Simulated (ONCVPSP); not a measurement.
# Pseudopotential generation for Ga: ONCV, PBEsol

Task: generate the file, and judge it by its errors in other configurations, its logarithmic derivatives, its ghosts and its cutoff.

Program: ONCVPSP 4.0.1. Reference atom: PBEsol, scalar-relativistic, spherical and spin-unpolarised. All values are calculated.

## 1. The atom and the settings

The settings as typed:

```json
{
 "element": "gallium (Ga, Z = 31)",
 "type": "optimised norm-conserving Vanderbilt (ONCV)",
 "frozen core": "[Ar]",
 "valence charge": "13",
 "reference configuration": "3d10 4s2 4p1",
 "partial waves": "4s: rc 1.60 bohr, ncon 4, nbas 8, qcut 3.2 1/bohr, 2 projectors, debl 1.1 Ha; 4p: rc 2.45 bohr, ncon 4, nbas 8, qcut 3.1 1/bohr, 3 projectors, debl 0.6 Ha; 3d: rc 1.15 bohr, ncon 4, nbas 9, qcut 15.6 1/bohr, 1 projector; f scattering state at 0.43 Ha: rc 2.15 bohr, ncon 3, nbas 6, qcut 4.5 1/bohr, 2 projectors, debl 1.4 Ha",
 "local potential": "polynomial inside 0.95 bohr (lpopt 5, dvloc0 4 Ha)",
 "core correction": "Teter function, fcfact 4.5, rcfact 1.7"
}
```

## 2. Generating the potential

Input file Ga.dat:

```
# ATOM AND REFERENCE CONFIGURATION
# atsym  z   nc   nv     iexc    psfile
  Ga 31.00    5    3  -116133      upf
#
#   n    l    f
    1    0    2.00
    2    0    2.00
    2    1    6.00
    3    0    2.00
    3    1    6.00
    3    2   10.00
    4    0    2.00
    4    1    1.00
#
# PSEUDOPOTENTIAL AND OPTIMIZATION
# lmax
    3
#
#   l,   rc,      ep,       ncon, nbas, qcut
    0    1.60    0.00    4    8    3.20
    1    2.45    0.00    4    8    3.10
    2    1.15    0.00    4    9   15.60
    3    2.15    0.43    3    6    4.50
#
# LOCAL POTENTIAL
# lloc, lpopt,  rc(5),   dvloc0
    4    5    0.95    4.00
#
# VANDERBILT-KLEINMAN-BYLANDER PROJECTORs
# l, nproj, debl
    0    2    1.10
    1    3    0.60
    2    1    1.70
    3    2    1.40
#
# MODEL CORE CHARGE
# icmod, fcfact, rcfact
    3    4.50    1.70
#
# LOG DERIVATIVE ANALYSIS
# epsh1, epsh2, depsh
   -2.00    5.00    0.02
#
# OUTPUT GRID
# rlmax, drl
    6.00    0.01
#
# TEST CONFIGURATIONS
# ncnf
    4
# nvcnf
#   n    l    f
    3
    3    2   10.00
    4    0    2.00
    4    1    0.00
#
    3
    3    2   10.00
    4    0    1.00
    4    1    0.00
#
    3
    3    2   10.00
    4    0    0.00
    4    1    0.00
#
    3
    3    2    9.00
    4    0    0.00
    4    1    0.00
#
```

Run with:

```console
$ oncvpsp.x < Ga.dat > Ga.out
```

Output in Ga.out (without the consistency checks and plot data):

```text
ONCVPSP  (Optimized Norm-Conservinng Vanderbilt PSeudopotential)
scalar-relativistic version 4.0.1

#   n    l    f        energy (Ha)
    1    0    2.00    -3.7561965E+02
    2    0    2.00    -4.6348649E+01
    2    1    6.00    -4.0359209E+01
    3    0    2.00    -5.4307204E+00
    3    1    6.00    -3.6264969E+00
    3    2   10.00    -7.0419174E-01
    4    0    2.00    -3.2937413E-01
    4    1    1.00    -9.4479440E-02

Reference configufation results
  iterations    32
  all-electron total energy (Ha)   -1.94245904D+03

Begin loop to  construct optimized pseudo wave functions
and semi-local pseudopoentials for all angular momenta

   Wellstate for l =  0  n =  5
     eigenvalue =   0.7706
     asymptotic potential =   1.2706
     half-point radius =  3.7287

Calculating optimized projector #   1

 for l=   0

    Fraction of norm inside rc  0.207480
    Optimizing pswf for qcut=   3.21 a_B^-1,  ecut=   5.14 Ha
    Residual kinetic energy error=  6.24D-03 Ha

    Energy error per electron        Cutoff
         Ha          eV             Ha
         0.01000     0.27211        4.55
         0.00100     0.02721       13.43
         0.00010     0.00272       50.82
         0.00001     0.00027       63.85

Calculating optimized projector #   2

 for l=   0

    Fraction of norm inside rc  0.149621
    Optimizing pswf for qcut=   3.21 a_B^-1,  ecut=   5.14 Ha
    Residual kinetic energy error=  1.50D-02 Ha

    Energy error per electron        Cutoff
         Ha          eV             Ha
         0.01000     0.27211        5.78
         0.00100     0.02721       48.69
         0.00010     0.00272       88.68
         0.00001     0.00027      103.13

   Wellstate for l =  1  n =  5
     eigenvalue =   0.5055
     asymptotic potential =   1.0055
     half-point radius =  5.3601

   Wellstate for l =  1  n =  6
     eigenvalue =   1.1055
     asymptotic potential =   1.6055
     half-point radius =  5.8522

Calculating optimized projector #   1

 for l=   1

    Fraction of norm inside rc  0.301155
    Optimizing pswf for qcut=   3.10 a_B^-1,  ecut=   4.81 Ha
    Residual kinetic energy error=  1.54D-04 Ha

    Energy error per electron        Cutoff
         Ha          eV             Ha
         0.01000     0.27211        1.33
         0.00100     0.02721        2.27
         0.00010     0.00272        5.95
         0.00001     0.00027       30.11

Calculating optimized projector #   2

 for l=   1

    Fraction of norm inside rc  0.249049
    Optimizing pswf for qcut=   3.10 a_B^-1,  ecut=   4.81 Ha
    Residual kinetic energy error=  4.40D-04 Ha

    Energy error per electron        Cutoff
         Ha          eV             Ha
         0.01000     0.27211        1.90
         0.00100     0.02721        2.94
         0.00010     0.00272        7.95
         0.00001     0.00027       21.02

Calculating optimized projector #   3

 for l=   1

    Fraction of norm inside rc  0.140012
    Optimizing pswf for qcut=   3.10 a_B^-1,  ecut=   4.81 Ha
    Residual kinetic energy error=  9.88D-04 Ha

    Energy error per electron        Cutoff
         Ha          eV             Ha
         0.01000     0.27211        2.55
         0.00100     0.02721        4.73
         0.00010     0.00272       10.99
         0.00001     0.00027       26.65

Calculating optimized projector #   1

 for l=   2

    Fraction of norm inside rc  0.820445
    Optimizing pswf for qcut=  15.61 a_B^-1,  ecut= 121.80 Ha
    Residual kinetic energy error=  1.00D-07 Ha

    Energy error per electron        Cutoff
         Ha          eV             Ha
         0.01000     0.27211       74.29
         0.00100     0.02721       87.79
         0.00010     0.00272       98.44
         0.00001     0.00027      107.46

   Wellstate for l =  3  n =  4
     eigenvalue =   0.4300
     asymptotic potential =   0.9300
     half-point radius =  6.9523

   Wellstate for l =  3  n =  5
     eigenvalue =   1.8300
     asymptotic potential =   2.3300
     half-point radius =  4.2469

Calculating optimized projector #   1

 for l=   3

    Fraction of norm inside rc  0.012058
    Optimizing pswf for qcut=   4.49 a_B^-1,  ecut=  10.08 Ha
    Residual kinetic energy error=  8.75D-06 Ha

    Energy error per electron        Cutoff
         Ha          eV             Ha
         0.01000     0.27211        1.44
         0.00100     0.02721        3.22
         0.00010     0.00272        6.61
         0.00001     0.00027        9.88

Calculating optimized projector #   2

 for l=   3

    Fraction of norm inside rc  0.242463
    Optimizing pswf for qcut=   4.49 a_B^-1,  ecut=  10.08 Ha
    Residual kinetic energy error=  2.60D-03 Ha

    Energy error per electron        Cutoff
         Ha          eV             Ha
         0.01000     0.27211        7.83
         0.00100     0.02721       11.40
         0.00010     0.00272       21.97
         0.00001     0.00027       38.26

Construct Vanderbilt / Kleinmman-Bylander projectors

B matrix Hermiticity error, ll=   0
   1   2    5.5937E-05

  Orthonormal projector coefficients  1.3839E+01  3.1852E+00

B matrix Hermiticity error, ll=   1
   1   2    1.8981E-05
   1   3   -3.5191E-05
   2   3    2.1874E-05

  Orthonormal projector coefficients  8.5574E+00  3.3410E+00  4.3048E-01

B matrix Hermiticity error, ll=   3
   1   2    7.0355E-06

  Orthonormal projector coefficients -5.1936E+00 -2.3313E+00

Model core correction analysis
  based on d2Exc/dn_idn_j

d2excae - all-electron derivatives

   -3.043060D-02   -6.147932D-03   -2.484510D-03
   -6.147153D-03   -3.283828D-02   -2.472083D-02
   -2.484224D-03   -2.471605D-02   -2.958694D-02

d2excps - pseudofunction derivatives with no core correction

   -4.875274D-02   -6.681116D-03   -2.656639D-03
   -6.680260D-03   -3.341281D-02   -2.476076D-02
   -2.656380D-03   -2.475627D-02   -2.949893D-02

rms 2nd derivative error    6.116187E-03

rmatch, rhocmatch    0.5283   51.4740

Teter function model core charge with specified parameters

d2excps - pseudofunction derivatives with core correction

   -2.984481D-02   -6.352155D-03   -2.543953D-03
   -6.351292D-03   -3.335562D-02   -2.474152D-02
   -2.543681D-03   -2.473702D-02   -2.949256D-02

rms 2nd derivative error    2.810713E-04

Pseudoatom total energy  -76.491516

Diagnostic tests using Vanderbilt-Kleinman-Bylander pseudopotentials
  1 or more projectors used as specified by nproj input data

   l    rcore       rmatch      e in        delta e   norm test  slope test

   0   1.6073972   1.6562013  -0.3293741  -0.0000006   1.0000204   1.0000120
   0   1.6073972   1.6562013   0.7706259  -0.0000228   1.0024762   1.0024762

   1   2.4579885   2.5326184  -0.0944794  -0.0000000   1.0000140   0.9992313
   1   2.4579885   2.5326184   0.5055206   0.0000005   1.0000770   1.0000770
   1   2.4579885   2.5326184   1.1055205   0.0000007   1.0001214   1.0001214

   2   1.1567361   1.1918571  -0.7041917  -0.0000078   0.9999946   1.0000154

   3   2.1548859   2.2203129   0.4300000  -0.0000605   1.0000318   1.0000318
   3   2.1548859   2.2203129   1.8300000  -0.0000081   1.0000848   1.0000848

 Testing for bound ghosts
   n   l    E NL Schr. Eq   E Basis Diag.   E Cutoff

   1   0       -0.329375       -0.309799    100.58

   2   1       -0.094479       -0.086638     65.12

   3   2       -0.704200       -0.702139    257.75

 Testing for highly-localized positive-energy ghosts
       l    <radius>/rc     E Basis Diag.   E Cutoff

       0        0.257579        0.802285    100.58  WARNING - GHOST(+)

Test configuration 0

   n   l     f        eae           eps        diff
   1   0  2.0000 -375.61965393
   2   0  2.0000  -46.34864928
   2   1  6.0000  -40.35920948
   3   0  2.0000   -5.43072042
   3   1  6.0000   -3.62649692
   3   2 10.0000   -0.70419174   -0.70419954   -7.80D-06
   4   0  2.0000   -0.32937413   -0.32937476   -6.28D-07
   4   1  1.0000   -0.09447944   -0.09447947   -3.10D-08

    Total energies and differences
      AE_ref= -1.94245904D+03  AE_tst= -1.94245904D+03  dif=  0.00D+00
      PS_ref= -7.64915161D+01  PS_tst= -7.64915161D+01  dif= -1.28D-13
      PSP excitation error=  1.28D-13

Test configuration 1

   n   l     f        eae           eps        diff
   1   0  2.0000 -375.92733777
   2   0  2.0000  -46.65355864
   2   1  6.0000  -40.66447422
   3   0  2.0000   -5.73608184
   3   1  6.0000   -3.93199529
   3   2 10.0000   -1.00907077   -1.00834098    7.30D-04
   4   0  2.0000   -0.60131681   -0.60163426   -3.17D-04

    Total energies and differences
      AE_ref= -1.94245904D+03  AE_tst= -1.94225032D+03  dif=  2.09D-01
      PS_ref= -7.64915161D+01  PS_tst= -7.62826947D+01  dif=  2.09D-01
      PSP excitation error= -9.39D-05

Test configuration 2

   n   l     f        eae           eps        diff
   1   0  2.0000 -376.37605627
   2   0  2.0000  -47.09223196
   2   1  6.0000  -41.10399110
   3   0  2.0000   -6.17882276
   3   1  6.0000   -4.37474556
   3   2 10.0000   -1.44746884   -1.44354692    3.92D-03
   4   0  1.0000   -0.95668758   -0.95704173   -3.54D-04

    Total energies and differences
      AE_ref= -1.94245904D+03  AE_tst= -1.94147356D+03  dif=  9.85D-01
      PS_ref= -7.64915161D+01  PS_tst= -7.55054466D+01  dif=  9.86D-01
      PSP excitation error= -5.88D-04

Test configuration 3

psatom: WARNING lschvkbb convergence error n,l,iter=   2   1   4
ea(ii),et,emin,emax -1.028565E-01 -1.131421E-01 -1.131421E-01 -1.131421E-01
run_config: WARNING for fully non-local PS atom, stg. 1
 WARNING no output for configuration 4

Test configuration 4

psatom: WARNING lschvkbb convergence error n,l,iter=   2   1   3
ea(ii),et,emin,emax -9.447947E-02 -1.039274E-01 -1.039274E-01 -1.039274E-01
run_config: WARNING for fully non-local PS atom, stg. 1
 WARNING no output for configuration 5
```

Wall time 5.2 s (1 thread, shared host).

Partial waves on a coarse radial grid (AE all-electron, PS pseudo):

| r (bohr) | 4p AE | 4p PS |
| --- | --- | --- |
| 0.123 | 0.1227 | 0.0039 |
| 0.245 | -0.0161 | 0.0152 |
| 0.368 | -0.1624 | 0.0334 |
| 0.490 | -0.2088 | 0.0576 |
| 0.613 | -0.1758 | 0.0875 |
| 0.735 | -0.1006 | 0.1223 |
| 0.858 | -0.0085 | 0.1618 |
| 0.980 | 0.0844 | 0.2043 |
| 1.103 | 0.1720 | 0.2487 |
| 1.225 | 0.2498 | 0.2926 |
| 1.348 | 0.3179 | 0.3358 |
| 1.470 | 0.3753 | 0.3770 |
| 1.593 | 0.4237 | 0.4166 |
| 1.715 | 0.4630 | 0.4533 |
| 1.838 | 0.4947 | 0.4866 |
| 1.960 | 0.5192 | 0.5143 |
| 2.083 | 0.5378 | 0.5357 |
| 2.205 | 0.5508 | 0.5502 |
| 2.328 | 0.5591 | 0.5590 |
| 2.450 | 0.5633 | 0.5632 |
| 2.573 | 0.5639 | 0.5639 |
| 2.695 | 0.5615 | 0.5615 |
| 2.818 | 0.5565 | 0.5565 |
| 2.940 | 0.5494 | 0.5494 |
| 3.063 | 0.5403 | 0.5403 |
| 3.185 | 0.5298 | 0.5298 |

Densities times 4π (e/bohr³); a dash where the program caps the true core:

| r (bohr) | pseudo valence | true core | model core |
| --- | --- | --- | --- |
| 0.123 | 2.112 | – | 218.3 |
| 0.368 | 48.46 | 87.29 | 135 |
| 0.613 | 39.14 | 37 | 49.21 |
| 0.858 | 11.93 | 10.03 | 9.212 |
| 1.103 | 4.314 | 2.226 | 0.5858 |
| 1.348 | 1.93 | 0.4718 | 6.325e-05 |
| 1.593 | 1.027 | 0.09999 | 0.002953 |
| 1.838 | 0.6188 | 0.02148 | 4.624e-05 |
| 2.083 | 0.4004 | 0.004702 | 0.0001113 |
| 2.328 | 0.2678 | 0.001046 | 1.187e-05 |
| 2.573 | 0.182 | 0.0002366 | 7.677e-06 |
| 2.818 | 0.1249 | 5.416e-05 | 0 |
| 3.063 | 0.08621 | 1.26e-05 | 0 |

## 3. The configuration tests of the same run

2 tests gave no usable energy difference (3d10 4s0 4p0; 3d9 4s0 4p0).

Excitation and ionisation energies from 3d10 4s2 4p1, with the error of the potential.

```tsv
valence configuration	charge	ΔE all-electron (eV)	error AE − PS (meV)
3d10 4s2 4p0	+1	5.680	-2.6
3d10 4s1 4p0	+2	26.816	-16
```

## 4. Scattering by logarithmic derivatives

Taken from the files of the generation run. The phase is arctan(r·R′/R) of the radial function R, unwrapped, with energies in Ha. A pole is an energy at which the radial function vanishes at the test radius. The pseudo phase is shifted by a multiple of π to meet the all-electron one at the reference energy. Levels narrower than the energy grid can be missing from the poles. The last column is the largest difference on the grid between −0.5 and +0.5 Ha.

```tsv
channel	radius (bohr)	reference (Ha)	poles AE	poles PS	window around the reference with phases within 0.05 rad (Ha)	largest difference near zero (rad)
s	1.63	-0.33	3.37	3.44	the whole range	0.000
p	2.49	-0.09	0.92	0.92, 4.65	below 4.8	0.000
d	1.17	-0.70	0.25	0.28	below 2.0	0.009
f	2.18	0.43	3.30	3.23	below 3.6	0.000
```

Phases (rad) along the scan:

| E (Ha) | d AE | d PS | s AE | s PS |
| --- | --- | --- | --- | --- |
| -1.98 | 0.433 | 0.454 | 0.982 | 0.976 |
| -1.62 | -0.004 | 0.016 | 0.851 | 0.847 |
| -1.26 | -0.565 | -0.557 | 0.647 | 0.644 |
| -0.90 | -1.006 | -1.005 | 0.320 | 0.318 |
| -0.54 | -1.273 | -1.273 | -0.141 | -0.141 |
| -0.18 | -1.439 | -1.436 | -0.596 | -0.596 |
| 0.18 | -1.552 | -1.545 | -0.914 | -0.914 |
| 0.54 | -1.639 | -1.627 | -1.114 | -1.114 |
| 0.90 | -1.711 | -1.694 | -1.242 | -1.242 |
| 1.26 | -1.778 | -1.753 | -1.330 | -1.330 |
| 1.62 | -1.844 | -1.809 | -1.395 | -1.393 |
| 1.98 | -1.915 | -1.865 | -1.444 | -1.442 |
| 2.34 | -1.995 | -1.925 | -1.484 | -1.482 |
| 2.70 | -2.092 | -1.992 | -1.518 | -1.515 |
| 3.06 | -2.215 | -2.070 | -1.547 | -1.544 |
| 3.42 | -2.378 | -2.164 | -1.574 | -1.570 |
| 3.78 | -2.599 | -2.282 | -1.599 | -1.594 |
| 4.14 | -2.887 | -2.433 | -1.624 | -1.619 |
| 4.50 | -3.223 | -2.628 | -1.650 | -1.643 |
| 4.86 | -3.544 | -2.870 | -1.676 | -1.670 |

## 5. Convergence and ghost test

From the same output: the cutoffs (Ha) at which the residual kinetic energy of the hardest occupied pseudo-wave falls to 1 and 0.1 mHa per electron are 88 Ha and 98 Ha.

The program's own ghost test: no bound ghost flagged; GHOST(+) flagged for s at 21.8 eV.

Cutoff (Ha) at which the first wave of each channel reaches a given error (Ha per electron):

| error | s | p | d | f |
| --- | --- | --- | --- | --- |
| 1.0e-02 | 4.6 | 1.3 | 74.3 | 1.4 |
| 3.2e-03 | 6.1 | 1.7 | 81.4 | 2.0 |
| 1.0e-03 | 13.4 | 2.3 | 87.8 | 3.2 |
| 3.2e-04 | 28.2 | 2.9 | 93.6 | 4.9 |
| 1.0e-04 | 50.8 | 6.0 | 98.4 | 6.6 |
| 3.2e-05 | 58.6 | 19.5 | 103.3 | 8.2 |
| 1.0e-05 | 63.9 | 30.1 | 107.5 | 9.9 |

## 6. Outcome

| quantity | value |
| --- | --- |
| cutoffs for 1 and 0.1 mHa per electron, occupied waves | 88 Ha and 98 Ha |
| bound ghosts | none found |
| GHOST(+) flags | s at 22 eV |
| largest test error (AE − PS) | -16 meV, for 3d10 4s1 4p0 (2 tests unsolved) |
| largest phase difference near zero energy, channels read | 0.009 rad |
| rms error of d²Exc/dn², without and with the model core | 6.12 and 0.28 mHa |

What this shows: The worst unpolarised test, 3d10 4s1 4p0, is off by 16 meV on 26.8 eV; by total energies transferability rates as good where solved. Of the tests 2 gave no usable energy difference, which is a warning in itself. It counts as very hard, with 88 Ha needed at the looser tolerance. At the looser tolerance the 3d wave is the slowest; 4s needs 13 Ha. The program's ghost test flags no bound state. Near zero energy the phases of the channels with partial waves agree within 0.009 rad. The program also flags highly localised states, GHOST(+) (s).
